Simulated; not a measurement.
# C₂H₂Br₂: single points with varied inputs

Computed with an electronic-structure code, Gaussian basis. Level: the settings change from run to run.

### Step 1. The molecule

The structure was relaxed beforehand with PBE0-D4/def2-TZVP.

6 atoms, charge 0, spin multiplicity 1.

Atoms are counted from 1 here; the program's logs count them from 0.

Bond lengths: Br1–C2 1.864 Å, C2–C3 1.322 Å, C2–H5 1.082 Å, C3–Br4 1.864 Å, C3–H6 1.082 Å. Angles: Br1–C2–C3 125.6°, Br1–C2–H5 113.9°, C3–C2–H5 120.5°, C2–C3–Br4 125.6°, C2–C3–H6 120.5°, Br4–C3–H6 113.9°.

### Step 2. r2SCAN0/cc-pVDZ

Set apart from the defaults: atoms shaken by 0.08 Å, D3(BJ) with three-body dispersion, relativity set to none.

File in.yaml:

```yaml
crystal:
  periodic: [false, false, false]
  atoms:
    - {symbol: Br, position_ang: [0.548764, -2.088737, -0.176443]}
    - {symbol: C, position_ang: [0.646658, -0.309359, 0.098890]}
    - {symbol: C, position_ang: [-0.407561, 0.411507, 0.114970]}
    - {symbol: Br, position_ang: [-2.128613, 0.087431, -0.411607]}
    - {symbol: H, position_ang: [1.628494, 0.032646, 0.311489]}
    - {symbol: H, position_ang: [-0.139546, 1.572909, 0.156859]}
basis:
  gaussian: {orbitals: cc-pVDZ}
hamiltonian: {xc: {name: r2SCAN0}, dispersion: d3bjatm, pseudopotentials: {relativity: none}}
output: {forces: true}
```

The run is started by

```bash
dft run in.yaml --threads 2 --pin off --events-out ev --progress --plain --max-ram 22528MiB --backend cpu
```

What time and memory should one allow on 2 threads of AMD EPYC 7R13, shared host?

About 4.7 s, with a peak of 0.28 GiB.
